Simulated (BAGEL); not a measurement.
# RI-MP2/cc-pVDZ (density fitting with qzvpp-jkfit) run of C2H4N2Si (SMILES C=N[SiH2]C#N)

Aim: the energy change on altering one bond length of C2H4N2Si at RI-MP2/cc-pVDZ (density fitting with qzvpp-jkfit), from 2 runs. 

The calculation is run with BAGEL 1.2.2.

1 further run of the same task is left out (set aside as unsound or not needed).

## 1. Starting point

The species is C2H4N2Si (9 atoms), meant as a singlet with charge 0. SMILES: `C=N[SiH2]C#N`. Geometry: relaxed at GFN2-xTB. This is one conformer, not always the lowest.

Bond lengths: C1–N2 1.246 Å, N2–Si3 1.717 Å, Si3–C4 1.869 Å, C4–N5 1.145 Å, C1–H6 1.094 Å, C1–H7 1.087 Å, Si3–H8 1.468 Å, Si3–H9 1.459 Å. Some angles: C1–N2–Si3 136.9°, N2–Si3–C4 101.4°, Si3–C4–N5 178.3°, N2–C1–H6 125.0°, N2–C1–H7 119.2°, N2–Si3–H8 120.7°, N2–Si3–H9 104.1°, C4–Si3–H8 106.2°, C4–Si3–H9 109.7°, H6–C1–H7 115.8°.

## 2. The energy at RI-MP2/cc-pVDZ (density fitting with qzvpp-jkfit)

The input, job.json:

```json
{ "bagel": [

{
  "title": "molecule",
  "basis": "cc-pvdz.json",
  "df_basis": "qzvpp-jkfit",
  "angstrom": true,
  "geometry": [
    { "atom": "C", "xyz": [       1.347660,       0.824080,       0.994470 ] },
    { "atom": "N", "xyz": [       0.669680,       0.554920,      -0.015800 ] },
    { "atom": "Si", "xyz": [      -0.938530,       0.053400,      -0.349030 ] },
    { "atom": "C", "xyz": [      -0.643660,      -1.575130,      -1.217140 ] },
    { "atom": "N", "xyz": [      -0.496650,      -2.579230,      -1.746650 ] },
    { "atom": "H", "xyz": [       0.982050,       0.783810,       2.024350 ] },
    { "atom": "H", "xyz": [       2.384800,       1.127050,       0.872380 ] },
    { "atom": "H", "xyz": [      -1.877610,      -0.228690,       0.743450 ] },
    { "atom": "H", "xyz": [      -1.427720,       1.039790,      -1.306010 ] }
  ]
},

{ "title": "hf" },

{ "title": "mp2", "ncore": 9 }

]}
```

The basis set cc-pVDZ is read from a file made from the Basis Set Exchange's data (not shown).

Run with:

```console
$ BAGEL_NUM_THREADS=1 BAGEL job.json > job.out
```

What it wrote:

```text
* using 1 threads per process

  ===============================================================
  ===============================================================

  *** Geometry ***

  { "atom" : "C", "xyz" : [      2.546708,      1.557286,      1.879276 ] },
  { "atom" : "N", "xyz" : [      1.265512,      1.048647,     -0.029858 ] },
  { "atom" : "Si", "xyz" : [     -1.773565,      0.100911,     -0.659571 ] },
  { "atom" : "C", "xyz" : [     -1.216341,     -2.976564,     -2.300061 ] },
  { "atom" : "N", "xyz" : [     -0.938532,     -4.874038,     -3.300690 ] },
  { "atom" : "H", "xyz" : [      1.855806,      1.481186,      3.825467 ] },
  { "atom" : "H", "xyz" : [      4.506619,      2.129816,      1.648559 ] },
  { "atom" : "H", "xyz" : [     -3.548169,     -0.432161,      1.404917 ] },
  { "atom" : "H", "xyz" : [     -2.698000,      1.964918,     -2.468001 ] },

  Number of auxiliary basis functions:      504

  Since a DF basis is specified, we compute 2- and 3-index integrals:
    o Being stored without compression. Storage requirement is 0.036 GB

  Number of basis functions:       94
  Number of electrons      :       44

    * METHOD: MOLECULE                             0.16

  *** RHF ***

  === Nuclear Repulsion ===
   185.8532080438

      * DIIS with orbital gradients will be used.

  === RHF iteration (cc-pvdz.json) ===
      0       -475.65684677          0.01574983           0.04
      1       -475.79244137          0.01247051           0.04
      2       -475.89276789          0.00174287           0.04
      3       -475.89544662          0.00087713           0.04
      4       -475.89599841          0.00021552           0.04
      5       -475.89604563          0.00008318           0.04
      6       -475.89605691          0.00003905           0.04
      7       -475.89605984          0.00000824           0.04
      8       -475.89605995          0.00000324           0.04
      9       -475.89605997          0.00000136           0.04
     10       -475.89605997          0.00000078           0.04
     11       -475.89605997          0.00000044           0.04
     12       -475.89605997          0.00000018           0.04
     13       -475.89605997          0.00000008           0.04
     14       -475.89605997          0.00000003           0.04
     15       -475.89605997          0.00000001           0.04
    * SCF iteration converged.

    * Permanent dipole moment:
           (    0.006998,    -1.394704,    -1.403119) a.u.

    * METHOD: HF                                   0.73

  *** RHF ***

  === Nuclear Repulsion ===
   185.8532080438

      * DIIS with orbital gradients will be used.

  === RHF iteration (cc-pvdz.json) ===
      0       -475.89605997          0.00000001           0.04
    * SCF iteration converged.

    * Permanent dipole moment:
           (    0.006999,    -1.394703,    -1.403118) a.u.

  === DF-MP2 calculation ===

    * freezing 9 orbitals
    * 3-index integral transformation done
    * assembly done

      MP2 correlation energy:   -0.6576886794      0.02

      MP2 total energy:       -476.5537486521

    * METHOD: MP2                                  0.11

  ===============================================================
```

Run time: 1.2 s. Hardware: 1 thread of AMD EPYC 9R45 (Zen 5), shared host; peak memory 0.14 GiB.

## 3. The distorted shape, same level

The input, input.json:

```json
{ "bagel" : [

{
  "title" : "molecule",
  "basis" : "cc-pvdz.json",
  "df_basis" : "qzvpp-jkfit",
  "angstrom" : true,
  "geometry" : [
    { "atom" : "C", "xyz" : [       2.151806,       1.074853,       1.161094 ] },
    { "atom" : "N", "xyz" : [       1.473826,       0.805693,       0.150824 ] },
    { "atom" : "Si", "xyz" : [      -0.938530,       0.053400,      -0.349030 ] },
    { "atom" : "C", "xyz" : [      -0.643660,      -1.575130,      -1.217140 ] },
    { "atom" : "N", "xyz" : [      -0.496650,      -2.579230,      -1.746650 ] },
    { "atom" : "H", "xyz" : [       1.786196,       1.034583,       2.190974 ] },
    { "atom" : "H", "xyz" : [       3.188946,       1.377823,       1.039004 ] },
    { "atom" : "H", "xyz" : [      -1.877610,      -0.228690,       0.743450 ] },
    { "atom" : "H", "xyz" : [      -1.427720,       1.039790,      -1.306010 ] }
  ]
},

{
  "title" : "hf"
},

{
  "title" : "mp2",
  "ncore" : 9
}

]}
```

The basis set cc-pVDZ is read from a file made from the Basis Set Exchange's data (not shown).

Run with:

```console
$ BAGEL_NUM_THREADS=1 BAGEL input.json > input.out
```

What it wrote:

```text
* using 1 threads per process

  ===============================================================
  ===============================================================

  *** Geometry ***

  { "atom" : "C", "xyz" : [      4.066324,      2.031178,      2.194150 ] },
  { "atom" : "N", "xyz" : [      2.785127,      1.522539,      0.285016 ] },
  { "atom" : "Si", "xyz" : [     -1.773565,      0.100911,     -0.659571 ] },
  { "atom" : "C", "xyz" : [     -1.216341,     -2.976564,     -2.300061 ] },
  { "atom" : "N", "xyz" : [     -0.938532,     -4.874038,     -3.300690 ] },
  { "atom" : "H", "xyz" : [      3.375421,      1.955079,      4.140341 ] },
  { "atom" : "H", "xyz" : [      6.026235,      2.603708,      1.963433 ] },
  { "atom" : "H", "xyz" : [     -3.548169,     -0.432161,      1.404917 ] },
  { "atom" : "H", "xyz" : [     -2.698000,      1.964918,     -2.468001 ] },

  Number of auxiliary basis functions:      504

  Since a DF basis is specified, we compute 2- and 3-index integrals:
    o Being stored without compression. Storage requirement is 0.036 GB

  Number of basis functions:       94
  Number of electrons      :       44

    * METHOD: MOLECULE                             0.15

  *** RHF ***

  === Nuclear Repulsion ===
   166.0263606591

      * DIIS with orbital gradients will be used.

  === RHF iteration (cc-pvdz.json) ===
      0       -475.52058799          0.01681410           0.04
      1       -475.60747928          0.01619282           0.04
      2       -475.77710149          0.00177236           0.04
      3       -475.78084250          0.00045953           0.04
      4       -475.78106942          0.00012574           0.04
      5       -475.78109573          0.00004367           0.04
      6       -475.78109909          0.00001921           0.04
      7       -475.78109959          0.00000835           0.04
      8       -475.78109968          0.00000418           0.04
      9       -475.78109970          0.00000149           0.04
     10       -475.78109971          0.00000101           0.04
     11       -475.78109971          0.00000055           0.04
     12       -475.78109971          0.00000024           0.04
     13       -475.78109971          0.00000010           0.04
     14       -475.78109971          0.00000007           0.04
     15       -475.78109971          0.00000003           0.04
     16       -475.78109971          0.00000001           0.04
     17       -475.78109971          0.00000001           0.04
    * SCF iteration converged.

    * Permanent dipole moment:
           (    0.621350,    -1.116676,    -1.057507) a.u.

    * METHOD: HF                                   0.82

  *** RHF ***

  === Nuclear Repulsion ===
   166.0263606591

      * DIIS with orbital gradients will be used.

  === RHF iteration (cc-pvdz.json) ===
      0       -475.78109971          0.00000001           0.04
    * SCF iteration converged.

    * Permanent dipole moment:
           (    0.621350,    -1.116677,    -1.057507) a.u.

  === DF-MP2 calculation ===

    * freezing 9 orbitals
    * 3-index integral transformation done
    * assembly done

      MP2 correlation energy:   -0.6804818271      0.03

      MP2 total energy:       -476.4615815380

    * METHOD: MP2                                  0.11

  ===============================================================
```

It took 1.3 s on 1 thread of AMD EPYC 9R45 (Zen 5), shared host; peak memory 0.14 GiB.

## 4. Summary of results

Level: RI-MP2/cc-pVDZ (density fitting with qzvpp-jkfit), 9 core orbitals frozen.

```
                                                          quantity          value
                                         first shape: total energy  -476.55375 Eh
          first shape: correlation energy (9 core orbitals frozen)     -657.7 mEh
                                     distorted shape: total energy  -476.46158 Eh
      distorted shape: correlation energy (9 core orbitals frozen)     -680.5 mEh
energy change with the N2–Si3 bond stretched from 1.717 to 2.576 Å       2.508 eV
```

What this shows: With the N2–Si3 bond stretched from 1.717 to 2.576 Å the energy rises by 2.51 eV (242 kJ/mol). The first shape isn't relaxed at this level, so the change isn't measured from a minimum. A restricted reference can't describe the breaking bond well at this length.
